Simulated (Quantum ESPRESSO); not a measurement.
Runs of Quantum ESPRESSO 7.5 on B5Pt. The structure is hexagonal, space group P6/mmm (No. 191). The conventional cell has a = 4.488 Å, b = 4.488 Å, c = 3.416 Å, α = 90.00°, β = 90.00°, γ = 120.00°. B (site symmetry -6m2) has 6 B at 2.14 Å as nearest neighbours. Around B (site symmetry mmm) lie 8 B at 2.14 to 2.24 Å. Pt (site symmetry 6/mmm) is surrounded by 18 B at 2.59 to 2.82 Å. The cell was built by a generator and needn't be a form met in nature.

```csv
task,level,potentials or basis,cutoff (eV),smearing,other keys,gap on the mesh (eV),pressure (GPa)
single point,optB88-vdW,PseudoDojo 0.4.1 SR PBEsol standard,1143,cold 0.2 eV,diago_david_ndim = 3,none,-25.9
real-space fields,BP86+D3(BJ),SSSP 1.3 efficiency PBE,748,cold 0.136 eV,-,none,-30.0
real-space fields,vdW-DF2,unnamed-code NC SR PBE,1143,gaussian 0.1 eV,-,none,(a)
single point,PBE,SSSP 1.3 efficiency PBE,748,fermi-dirac 0.05 eV,-,none,-30.5
```

Alike in all rows: no spin polarisation; cell as given; k mesh 7 × 7 × 8.

Question: Estimate the missing entries.

Answer: (a) -17.1.

Caveats: the potentials were made for another functional, which shifts forces and pressure (some runs); so large a pressure means that the cell lies far from this level's equilibrium, or that cutoff or potentials fall short (some runs); the pressure on the cell as given is tens of GPa (some runs); pairwise dispersion overbinds metals, which lowers pressure and volume (some runs).

A k mesh can miss the band edges, and the runs leave out spin-orbit coupling on Pt.

A gap of «none» marks a metal or a gap under the smearing width.

The runs don't all hold the same shells in valence.

Run times: 4 timed runs behind this (inputs of 6 atoms) took 49 s to 7.4 min of wall time each, on one thread of Intel Xeon Platinum 8488C (Sapphire Rapids). For example: PBE single point, 49 s; optB88-vdW single point, 2.4 min. The times give a sense of scale, and aren't a controlled comparison. The hosts were shared with other jobs, which can slow a run.
